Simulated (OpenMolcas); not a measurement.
**CH6SiTe (SMILES C[SiH2][TeH]), step by step**

We compute a single-point energy (HF/ANO-RCC-VDZ), then the vertical excitations (CIS(30,41)/ANO-RCC-VDZ) of CH6SiTe. 

The calculation is run with OpenMolcas 26.06.

### Step 1. The structure to begin with

CH6SiTe: 9 atoms, total charge 0, spin state singlet. SMILES: `C[SiH2][TeH]`. Geometry: relaxed at PBE0-D4/def2-TZVP. This is one conformer, not always the lowest.

Bond lengths: C1–Si2 1.867 Å, Si2–Te3 2.500 Å, C1–H4 1.094 Å, C1–H5 1.091 Å, C1–H6 1.092 Å, Si2–H7 1.487 Å, Si2–H8 1.486 Å, Te3–H9 1.658 Å. Some angles: C1–Si2–Te3 112.6°, C1–Si2–H7 111.4°, C1–Si2–H8 110.5°, Te3–Si2–H7 103.6°, Te3–Si2–H8 109.7°, Si2–C1–H4 110.3°, Si2–C1–H5 110.6°, Si2–C1–H6 110.6°, Si2–Te3–H9 91.7°, H7–Si2–H8 108.9°.

### Step 2. The energy at HF/ANO-RCC-VDZ (DKH2) (run 1)

step1.inp

```
* CH6SiTe Hartree-Fock

&GATEWAY
 BasisSet
 C.ANO-RCC-VDZ....
 C1 -0.793600 0.726300 -0.609100 angstrom
 End of Basis
 BasisSet
 Si.ANO-RCC-VDZ....
 Si2 0.377700 -0.686600 -0.266400 angstrom
 End of Basis
 BasisSet
 Te.ANO-RCC-VDZ....
 Te3 1.980400 -0.179800 1.584400 angstrom
 End of Basis
 BasisSet
 H.ANO-RCC-VDZ....
 H4 -1.456300 0.475200 -1.442000 angstrom
 H5 -0.240000 1.632000 -0.862400 angstrom
 H6 -1.409800 0.936300 0.267700 angstrom
 H7 1.262200 -0.952200 -1.431600 angstrom
 H8 -0.380500 -1.924300 0.053300 angstrom
 H9 0.748200 -0.073200 2.689000 angstrom
 End of Basis

&SEWARD
 Relativistic=R02E00

&SCF
 PrOrbitals=1 1
```

The run is started by

```bash
$ export MOLCAS_MEM=1860
$ pymolcas step1.inp > step1.log
```

Output:

```text
--- Start Module: gateway ---

                                              &GATEWAY

                       available to each process: 1.9 GB of memory, 1 thread

++    Symmetry information:
      ---------------------

                    Character Table for C1

                             E
                    a        1  x, y, xy, Rz, z, xz, Ry, yz, Rx, I
--

++    Basis set information:
      ----------------------

      Basis set label: C.ANO-RCC...3S2P.

      Electronic valence basis set:
      ------------------
      Associated Effective Charge   6.000000 au
      Associated Actual Charge      6.000000 au
      Nuclear Model: Point charge

      Shell  nPrim  nBasis  Cartesian Spherical Contaminant
         s      14       3        X
         p       9       2        X

      Basis set label: SI.ANO-RCC...4S3P.

      Electronic valence basis set:
      ------------------
      Associated Effective Charge  14.000000 au
      Associated Actual Charge     14.000000 au
      Nuclear Model: Point charge

      Shell  nPrim  nBasis  Cartesian Spherical Contaminant
         s      17       4        X
         p      12       3        X

      Basis set label: TE.ANO-RCC...6S5P2D.

      Electronic valence basis set:
      ------------------
      Associated Effective Charge  52.000000 au
      Associated Actual Charge     52.000000 au
      Nuclear Model: Point charge

      Shell  nPrim  nBasis  Cartesian Spherical Contaminant
         s      22       6        X
         p      19       5        X
         d      13       2                 X

      Basis set label: H.ANO-RCC...2S.

      Electronic valence basis set:
      ------------------
      Associated Effective Charge   1.000000 au
      Associated Actual Charge      1.000000 au
      Nuclear Model: Point charge

      Shell  nPrim  nBasis  Cartesian Spherical Contaminant
         s       8       2        X
--

++    Molecular structure info:
      -------------------------

                    ************************************************
                    **** Cartesian Coordinates / bohr, angstrom ****
                    ************************************************

     Center  Label                x              y              z                     x              y              z
        1      C1              -1.499687       1.372508      -1.151032             -0.793600       0.726300      -0.609100
        2      SI2              0.713750      -1.297486      -0.503423              0.377700      -0.686600      -0.266400
        3      TE3              3.742414      -0.339773       2.994082              1.980400      -0.179800       1.584400
[... 5 lines of this table left out ...]
        9      H9               1.413893      -0.138328       5.081474              0.748200      -0.073200       2.689000

                    ***************************************
                    *    InterNuclear Distances / bohr    *
                    ***************************************

               1 C1            2 SI2           3 TE3           4 H4            5 H5            6 H6
    1 C1       0.000000
    2 SI2      3.528111        0.000000
    3 TE3      6.898804        4.724676        0.000000
    4 H4       2.066591        4.665508        8.741700        0.000000
[... 4 lines of this table left out ...]
    9 H9       7.043841        5.746731        3.133655        8.908956        7.675333        6.419160

               7 H7            8 H8            9 H9
    7 H7       0.000000
    8 H8       4.570001        0.000000
    9 H9       8.021032        6.449325        0.000000

                    *******************************************
                    *    InterNuclear Distances / angstrom    *
                    *******************************************

               1 C1            2 SI2           3 TE3           4 H4            5 H5            6 H6
    1 C1       0.000000
    2 SI2      1.866996        0.000000
    3 TE3      3.650690        2.500191        0.000000
    4 H4       1.093593        2.468880        4.625908        0.000000
[... 4 lines of this table left out ...]
    9 H9       3.727440        3.041039        1.658259        4.714417        4.061612        3.396873

               7 H7            8 H8            9 H9
    7 H7       0.000000
    8 H8       2.418340        0.000000
    9 H9       4.244547        3.412836        0.000000

                    **************************************
                    *    Valence Bond Angles / degree    *
                    **************************************
                          Atom centers                 Phi
                      4 H4       1 C1       5 H5       108.73
                      4 H4       1 C1       6 H6       108.28
                      5 H5       1 C1       6 H6       108.24
                      7 H7       2 SI2      8 H8       108.86
--

            Nuclear Potential Energy            313.15626521 au

--- Stop Module: gateway /rc=_RC_ALL_IS_WELL_ ---

--- Start Module: seward ---

                                              &SEWARD

                       available to each process: 1.9 GB of memory, 1 thread

               SEWARD will generate:
                  Multipole Moment integrals up to order  2
                  Kinetic Energy integrals
                  Nuclear Attraction integrals (point charge)
                  One-Electron Hamiltonian integrals
                  Velocity integrals
                  Relativistic Douglas-Kroll-Hess integrals:
                    - Parametrization         : EXP
                    - DKH order of Hamiltonian: 2
                    - DKH order of Properties : 0
                         - multipole moment operators
                         - electric potential operators
                         - contact operators
                  Orbital angular momentum around (  2.7586  -0.3626   2.0444 )
                  Velocity quadrupole around (  2.7586  -0.3626   2.0444 )
                  Atomic mean-field integrals
                  Two-Electron Repulsion integrals

                   Integrals are discarded if absolute value <: 1.00E-14
                   Integral cutoff threshold is set to       <: 1.00E-16

            Nuclear Potential Energy            313.15626521 au

      Basis set specifications :
      Symmetry species         a
      Basis functions           65

--- Stop Module: seward /rc=_RC_ALL_IS_WELL_ ---
--- Module seward spent 5 seconds ---

--- Start Module: scf ---

                                                &SCF

                       available to each process: 1.9 GB of memory, 1 thread

++    Input section:
      --------------

      Header of the integral files:

      Cartesian coordinates in angstrom:
      -----------------------------------------------------
      No.  Label        X            Y            Z
      -----------------------------------------------------
       1   C1        -0.79360000   0.72630000  -0.60910000
       2   SI2        0.37770000  -0.68660000  -0.26640000
       3   TE3        1.98040000  -0.17980000   1.58440000
[... 5 lines of this table left out ...]
       9   H9         0.74820000  -0.07320000   2.68900000
      -----------------------------------------------------
      Nuclear repulsion energy =  313.15626521
--

++    Orbital specifications:
      -----------------------

      Symmetry species               1
                                     a
      Frozen orbitals                0
      Occupied orbitals             39
      Secondary orbitals            26
      Deleted orbitals               0
      Total number of orbitals      65
      Number of basis functions     65
--

      Molecular charge                           0.000

++    Optimization specifications:
      ----------------------------

      SCF Algorithm: Conventional
      Minimized density differences are used
      Number of density matrices in core                 5
      Maximum number of NDDO SCF iterations            400
      Maximum number of HF SCF iterations              400
      Threshold for SCF energy change             1.00E-09
      Threshold for density matrix                1.00E-04
      Threshold for Fock matrix                   1.50E-04
      Threshold for linear dependence             1.00E-09
      Threshold at which DIIS is turned on        1.50E-01
      Maximum depth in the DIIS procedure                5
      Maximum depth in the BFGS Hessian update          30
      Threshold at which QNR/C2DIIS is turned on  7.50E-02
      Threshold for Norm(delta) (QNR/C2DIIS)      1.00E-03
      All orbitals punched on: SCFORB
--

      Input vectors read from INPORB
      Orbital file label: *Guess orbitals

++ Convergence information
                                   SCF        iterations: Energy and convergence statistics

Iter     Tot. SCF        One-elec.       Two-elec.     Energy      Max Dij or  Max Fij      DNorm      TNorm      AccCon     Time
         Energy          Energy          Energy        Change      Delta Norm                                                in Sec.

 The total and one-electron energies are shifted by a value of      7000. a.u.

   1  -119.899969590 -3391.186435345  2958.130200545   0.00E+00    1.72E-01*   1.17E-01*    1.22E+01   6.09E+02   None         0.
   2  -120.079541424 -3401.014273451  2967.778466818  -1.80E-01*   6.27E-02*   2.26E-02*    1.74E+00   6.10E+02   EDIIS        0.
   3  -120.090749993 -3399.749063087  2966.502047885  -1.12E-02*   1.32E-02*   9.10E-03*    4.68E-01   6.10E+02   c2DIIS       0.
   4  -120.092109671 -3399.951473565  2966.703098685  -1.36E-03*   1.06E-02*   3.56E-03*    7.95E-02   6.10E+02   QNRc2DIIS    0.
   5  -120.092291901 -3399.955837054  2966.707279944  -1.82E-04*   4.56E-03*   1.54E-03*    3.65E-02   6.10E+02   QNRc2DIIS    0.
   6  -120.092330279 -3399.961790604  2966.713195116  -3.84E-05*   1.10E-03*   2.38E-04*    7.06E-03   6.10E+02   QNRc2DIIS    0.
   7  -120.092331723 -3399.961032072  2966.712435140  -1.44E-06*   3.35E-04    3.92E-05     1.91E-03   6.10E+02   QNRc2DIIS    0.
   8  -120.092331821 -3399.962042710  2966.713445680  -9.81E-08*   4.89E-05    8.51E-06     6.00E-04   6.10E+02   QNRc2DIIS    0.
   9  -120.092331824 -3399.961517278  2966.712920244  -3.52E-09*   2.58E-05    4.11E-06     1.17E-04   6.10E+02   QNRc2DIIS    0.
  10  -120.092331825 -3399.961655209  2966.713058175  -4.75E-10    5.36E-06    8.20E-07     3.82E-05   6.10E+02   QNRc2DIIS    0.

       Convergence after  10 Iterations
--

 *****************************************************************************************************************************
 *                                             SCF/KS-DFT Program, Final results                                             *
 *                                                       Final Results                                                       *
 *****************************************************************************************************************************

::    Total SCF energy                              -7120.0923318249
      One-electron energy                          -10399.9616552091
      Two-electron energy                            2966.7130581751
      Nuclear repulsion energy                        313.1562652091
      Kinetic energy (interpolated)                  8264.4929172035
      Virial theorem                                    0.8615280336
      Total spin, S(S+1)                                0.0000000000
      Total spin, S                                     0.0000000000
      Max non-diagonal density matrix element           0.0000063756
      Max non-diagonal Fock matrix element              0.0000006092

      All orbitals with orbital energies smaller than  E(LUMO)+0.5 are printed

++    Molecular orbitals:
      -------------------

      Title: SCF orbitals

      Molecular orbitals for symmetry species 1: a

          Some orbital energies have been scaled by powers of 10, the power is written right after the orbital index

          Orbital            1 (1)     2         3         4         5         6         7         8         9        10
          Energy         -117.4154 -183.6506 -164.7796 -164.7795 -164.7790  -68.9808  -38.0667  -31.7586  -31.7574  -31.7549
          Occ. No.          2.0000    2.0000    2.0000    2.0000    2.0000    2.0000    2.0000    2.0000    2.0000    2.0000

          Orbital           11        12        13        14        15        16        17        18        19        20
          Energy          -22.1639  -22.1639  -22.1615  -22.1604  -22.1599  -11.2349   -7.0883   -6.2000   -5.0424   -5.0385
          Occ. No.          2.0000    2.0000    2.0000    2.0000    2.0000    2.0000    2.0000    2.0000    2.0000    2.0000

          Orbital           21        22        23        24        25        26        27        28        29        30
          Energy           -5.0299   -4.2781   -4.2772   -4.2767   -1.9496   -1.9469   -1.9370   -1.9331   -1.9317   -0.9723
          Occ. No.          2.0000    2.0000    2.0000    2.0000    2.0000    2.0000    2.0000    2.0000    2.0000    2.0000

          Orbital           31        32        33        34        35        36        37        38        39        40
          Energy           -0.8411   -0.7001   -0.5859   -0.5796   -0.5005   -0.4811   -0.4603   -0.3877   -0.3237    0.0731
          Occ. No.          2.0000    2.0000    2.0000    2.0000    2.0000    2.0000    2.0000    2.0000    2.0000    0.0000

          Orbital           41        42        43        44        45        46        47        48        49        50
          Energy            0.1028    0.1058    0.1421    0.1642    0.2012    0.2075    0.2111    0.3435    0.3869    0.4103
          Occ. No.          0.0000    0.0000    0.0000    0.0000    0.0000    0.0000    0.0000    0.0000    0.0000    0.0000

          Orbital           51        52        53        54
          Energy            0.4542    0.4569    0.4898    0.5176
          Occ. No.          0.0000    0.0000    0.0000    0.0000

--

++    Molecular charges:
      ------------------

      Mulliken charges per centre and basis function type
      ---------------------------------------------------

                C1      SI2     TE3     H4      H5      H6      H7      H8      H9
      1s       1.9994  2.0000  2.0000  0.8475  0.8402  0.8441  1.2060  1.2125  1.0682
      2s       1.2932  1.9968  2.0000  0.0296  0.0256  0.0263 -0.0314 -0.0362 -0.0272
      2px      1.1663  2.0000  2.0000  0.0000  0.0000  0.0000  0.0000  0.0000  0.0000
[... 30 lines of this table left out ...]
      N-E     -0.7070  0.8121 -0.1000  0.1229  0.1343  0.1296 -0.1746 -0.1763 -0.0410

      Total electronic charge=   78.000000

      Total            charge=   -0.000000
--

++    Static properties:
      ------------------

      LoProp Charges per center

                   C1       SI2      TE3      H4       H5       H6       H7       H8       H9
      Nuclear      6.0000  14.0000  52.0000   1.0000   1.0000   1.0000   1.0000   1.0000   1.0000
      Electronic  -6.5408 -13.5265 -52.0917  -0.8818  -0.8805  -0.8844  -1.0838  -1.0900  -1.0205

      Total       -0.5408   0.4735  -0.0917   0.1182   0.1195   0.1156  -0.0838  -0.0900  -0.0205
--

++    Natural Bond Order analysis
      ---------------------------
      Based on LoProp computed density
      -------------------------------------------------------------------------------------
      Atom A       Atom B       Bond Order
      -------------------------------------------------------------------------------------
      NBO located      1.000 non-bonded electrons on atom C1
      NBO located      0.951 non-bonded electrons on atom C1
      NBO located      1.002 non-bonded electrons on atom SI2
      NBO located      1.000 non-bonded electrons on atom SI2
      NBO located      0.999 non-bonded electrons on atom SI2
      NBO located      0.998 non-bonded electrons on atom SI2
      NBO located      0.998 non-bonded electrons on atom SI2
      NBO located      0.998 non-bonded electrons on atom TE3
      NBO located      0.998 non-bonded electrons on atom TE3
      NBO located      0.999 non-bonded electrons on atom TE3
      NBO located      0.999 non-bonded electrons on atom TE3
      NBO located      1.000 non-bonded electrons on atom TE3
      NBO located      1.000 non-bonded electrons on atom TE3
      NBO located      1.000 non-bonded electrons on atom TE3
      NBO located      1.000 non-bonded electrons on atom TE3
      NBO located      1.000 non-bonded electrons on atom TE3
      NBO located      1.000 non-bonded electrons on atom TE3
      NBO located      1.000 non-bonded electrons on atom TE3
      NBO located      1.000 non-bonded electrons on atom TE3
      NBO located      1.000 non-bonded electrons on atom TE3
      NBO located      1.000 non-bonded electrons on atom TE3
      NBO located      1.000 non-bonded electrons on atom TE3
      NBO located      1.000 non-bonded electrons on atom TE3
      NBO located      1.000 non-bonded electrons on atom TE3
      NBO located      1.000 non-bonded electrons on atom TE3
      NBO located      1.000 non-bonded electrons on atom TE3
      NBO located      1.000 non-bonded electrons on atom TE3
      NBO located      1.000 non-bonded electrons on atom TE3
      NBO located      1.000 non-bonded electrons on atom TE3
      NBO located      1.000 non-bonded electrons on atom TE3
      The remaining   11.324 electrons are to be considered as diffuse
--

++    Molecular properties:
      ---------------------

      Charge (e):
                      =   -0.0000
      Dipole Moment (debye):
      Origin of the operator (angstrom)=    1.4598   -0.1919    1.0818
                   X= -1.8400E+00               Y=  2.0844E-01               Z= -9.3205E-01           Total=  2.0731E+00
      Quadrupole Moment (debye*angstrom):
      Origin of the operator (angstrom)=    1.4598   -0.1919    1.0818
                  XX= -5.1376E+01              XY= -4.5976E-01              XZ=  8.7701E-02              YY= -5.4730E+01
                  YZ=  1.0324E-01              ZZ= -5.0198E+01
      In traceless form (debye*angstrom)
                  XX=  1.0884E+00              XY= -6.8964E-01              XZ=  1.3155E-01              YY= -3.9434E+00
                  YZ=  1.5486E-01              ZZ=  2.8549E+00
--

--- Stop Module: scf /rc=_RC_ALL_IS_WELL_ ---
--- Module scf spent 1 second ---

.##################.
.# Happy landing! #.
.##################.

    Timing: Wall=6.75 User=5.41 System=0.79
```

Run time: 7.2 s. Hardware: 1 thread of Arm Neoverse V2, shared host; peak memory 0.44 GiB.

[end of part 1 of 2]
